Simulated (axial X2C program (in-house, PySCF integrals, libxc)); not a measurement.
# AtC: EOM-EA-CCSD levels

Aim: EOM-EA-CCSD levels of AtC, with spin–orbit coupling in the Hamiltonian from the start.

Program: an in-house X2C program for linear molecules on PySCF integrals. Level of theory: two-component X2C with atomic mean-field terms, At dyall-acv3z, C dyall-av3z. These are calculated values, not measurements.

### 1 Input

The input, task.json:

```json
{"zs": [85, 6], "q": 0, "bas": ["dyall-acv3z", "dyall-av3z"], "r0": 2.22, "eom": "ea", "thr": -1.0, "nmax": 92, "grid": [1, 0.96, 1.045, 0.92, 1.09, 1.15]}
```

Keys: zs atomic numbers; q charge; bas basis sets; r0 starting distance in Å; eom kind of EOM run; thr threshold in hartree for freezing inner shells (an s shell follows its p shell); nmax most natural virtual spinors; grid distances as factors.

Run with:

```console
$ python soeom.py task.json out
```

Nuclei are Gaussian, cores are contracted, and the Gaunt term is on.

### 2 EOM-EA-CCSD at 2.140 Å

Reference: the closed shell AtC⁺; 10 electrons correlated, 92 virtual spinors; roots sought by Ω: 1/2: 5, 3/2: 4, 5/2: 2, 7/2: 1.

Output:

```text
two-component X2C + atomic mean field  HF
basis functions 222  fitting functions 1206  grid points 5081
iter        total energy     max residual
   1     -22915.774366968     1.16e+00
   2     -22915.812115162     1.84e-02
   3     -22915.814050091     1.51e-01
   4     -22915.816452370     3.15e-02
   5     -22915.817044505     1.03e-02
   6     -22915.817426906     1.95e-02
   7     -22915.817567695     1.02e-02
   8     -22915.817665429     1.92e-03
   9     -22915.817711276     5.71e-03
  10     -22915.817736011     3.44e-03
  11     -22915.817748582     5.83e-04
  12     -22915.817754633     1.42e-03
  13     -22915.817756449     8.86e-04
  14     -22915.817756682     1.50e-04
  15     -22915.817756697     1.13e-05
  16     -22915.817756698     1.45e-05
  17     -22915.817756698     2.26e-06
  18     -22915.817756698     5.23e-07
converged
one-electron -31481.92863271  Coulomb 8882.58973349  exact exchange -419.61904482  xc functional 0.00000000  nuclear repulsion 126.11232597  atomic mean-field constant -22.97213863
correlated 10  virtual 274  natural virtual 92  E(MP2) -0.251489097  MP2 remainder -0.025156861
iter   CCSD correlation   residual
   1     -0.230855753   2.27e-01
   2     -0.245278146   1.39e-01
   3     -0.253682292   6.17e-02
   4     -0.255078089   2.70e-02
   5     -0.255783866   1.41e-02
   6     -0.255930190   5.18e-03
   7     -0.255930711   2.28e-03
   8     -0.255956213   1.18e-03
   9     -0.255941485   6.92e-04
  10     -0.255952815   3.80e-04
  11     -0.255943541   2.49e-04
  12     -0.255942669   1.72e-04
  13     -0.255939757   1.22e-04
  14     -0.255938418   7.96e-05
  15     -0.255939910   3.84e-05
  16     -0.255940084   1.86e-05
  17     -0.255940148   9.34e-06
  18     -0.255940195   5.36e-06
  19     -0.255940022   2.80e-06
  20     -0.255940024   1.54e-06
(T) -0.019116430  T1 0.0860  D1 0.1536  max T2 0.130
EOM-EA-CCSD roots
2*Omega      energy/Eh   energy/eV  one-particle weight
    1      -0.29435894     -8.0099      0.908
    1      -0.18423131     -5.0132      0.946
    1      -0.12157383     -3.3082      0.976
    1      -0.11331783     -3.0835      0.001
    1      -0.08035749     -2.1866      0.986
    3      -0.28615733     -7.7867      0.919
    3      -0.11066420     -3.0113      0.000
    3      -0.07423276     -2.0200      0.986
    3      -0.06047934     -1.6457      0.062
    5      -0.05761096     -1.5677      0.034
    5      -0.03705617     -1.0083      0.008
    7      -0.01541911     -0.4196      0.000
```

T1 in the output is the amplitude norm over the root of the electron number; divide by √2 for the Lee–Taylor value.

```csv
Ω,binding energy (eV),above lowest (cm⁻¹),spinor,weight
1/2,8.010,0,"73% C pπ, 10% At dπ, 7% At pπ",0.91
3/2,7.787,1800,"63% C pπ, 19% At pπ, 10% At dπ",0.92
1/2,5.013,24170,"41% At pσ, 21% C pσ, 20% At dσ",0.95
1/2,3.308,37920,"61% At sσ, 21% C sσ",0.98
1/2,2.187,46970,"65% At pπ, 23% C pπ, 7% At pσ",0.99
3/2,2.020,48310,"66% At pπ, 32% C pπ",0.99
```

Wall time 27 s (1 thread of Arm Neoverse N1, shared host); peak memory 0.71 GiB.

### 3 EOM-EA-CCSD at 2.054 Å

```csv
Ω,binding energy (eV),above lowest (cm⁻¹),spinor,weight
1/2,7.857,0,"70% C pπ, 12% At dπ, 7% At pπ",0.91
3/2,7.613,1970,"57% C pπ, 22% At pπ, 12% At dπ",0.92
1/2,4.638,25970,"41% At pσ, 23% At dσ, 18% C pσ",0.95
1/2,3.341,36420,"61% At sσ, 20% C sσ",0.98
1/2,2.211,45540,"69% At pπ, 23% C pπ",0.99
3/2,2.045,46880,"68% At pπ, 31% C pπ",0.99
5/2,0.960,55630,"87% At dδ, 12% C dδ",0.86
```

It took 29 s on 1 thread of Arm Neoverse N1, shared host; peak memory 0.75 GiB.

### 4 EOM-EA-CCSD at 2.236 Å

```csv
Ω,binding energy (eV),above lowest (cm⁻¹),spinor,weight
1/2,8.182,0,"74% C pπ, 8% At dπ, 7% At pπ",0.90
3/2,7.967,1740,"70% C pπ, 15% At pπ, 8% At dπ",0.91
1/2,5.444,22080,"42% At pσ, 22% C pσ, 16% At dσ",0.94
1/2,3.265,39660,"62% At sσ, 22% C sσ",0.94
1/2,2.166,48520,"59% At pπ, 23% C pπ, 13% At pσ",0.98
3/2,1.996,49890,"63% At pπ, 36% C pπ",0.95
```

Wall time 35 s (1 thread of Arm Neoverse N1, shared host); peak memory 0.76 GiB.

### 5 EOM-EA-CCSD at 1.969 Å

```csv
Ω,binding energy (eV),above lowest (cm⁻¹),spinor,weight
1/2,7.695,0,"67% C pπ, 13% At dπ, 8% At pπ",0.91
3/2,7.429,2150,"53% C pπ, 23% At pπ, 13% At dπ",0.93
1/2,4.289,27470,"42% At pσ, 27% At dσ, 15% C pσ",0.96
1/2,3.369,34890,"61% At sσ, 18% C sσ, 6% C pσ",0.98
1/2,2.239,44010,"71% At pπ, 24% C pπ",0.99
3/2,2.071,45370,"69% At pπ, 29% C pπ",0.99
5/2,1.001,53990,"87% At dδ, 12% C dδ",0.82
```

Wall time 31 s (1 thread of Arm Neoverse N1, shared host); peak memory 0.76 GiB.

### 6 EOM-EA-CCSD at 2.333 Å

```csv
Ω,binding energy (eV),above lowest (cm⁻¹),spinor,weight
1/2,8.352,0,"73% C pπ, 7% At pπ, 6% At dπ",0.89
3/2,8.118,1890,"78% C pπ, 10% At pπ, 7% At dπ",0.90
1/2,5.857,20120,"44% At pσ, 23% C pσ, 13% At dσ",0.93
1/2,3.223,41360,"62% At sσ, 23% C sσ",0.97
3/2,1.979,51400,"59% At pπ, 40% C pπ",0.80
```

Run time: 31 s. Hardware: 1 thread of Arm Neoverse N1, shared host; peak memory 0.77 GiB.

### 7 EOM-EA-CCSD at 2.461 Å

```csv
Ω,binding energy (eV),above lowest (cm⁻¹),spinor,weight
1/2,8.527,0,"69% C pπ, 8% At pπ, 8% C pσ",0.88
3/2,8.251,2220,86% C pπ,0.87
1/2,6.358,17500,"45% At pσ, 23% C pσ, 9% At dσ",0.92
1/2,3.171,43200,"62% At sσ, 25% C sσ",0.97
```

It took 34 s on 1 thread of Arm Neoverse N1, shared host; peak memory 0.82 GiB.

### 8 Curves of the states

Energies in eV from the lowest point of the lowest state; states are followed by energy order within each Ω.

```csv
R (Å),(1)Ω=1/2,(1)Ω=3/2,(2)Ω=1/2
1.969,0.2610,0.5273,3.6672
2.054,0.0542,0.2987,3.2738
2.140,0.0000,0.2232,2.9967
2.236,0.0521,0.2674,2.7899
2.333,0.1781,0.4120,2.6730
2.461,0.4431,0.7188,2.6122
```

### 9 Results

| quantity | value |
| --- | --- |
| lowest root at 2.140 Å | Ω = 1/2, 8.010 eV |
| next root led by one particle | Ω = 3/2, about 1800 cm⁻¹ higher |
| T1 of the reference | 0.061 |

What this shows: The added electron is bound by 8.01 eV in a spinor of 73% C pπ, 10% At dπ, 7% At pπ. Errors of 0.1 to 0.3 eV are usual at this size, and roots led by higher excitations are left out, so the list is incomplete, and low states of that kind can be missing. T1 or the largest double amplitude of the reference is raised, which lowers the reliability.
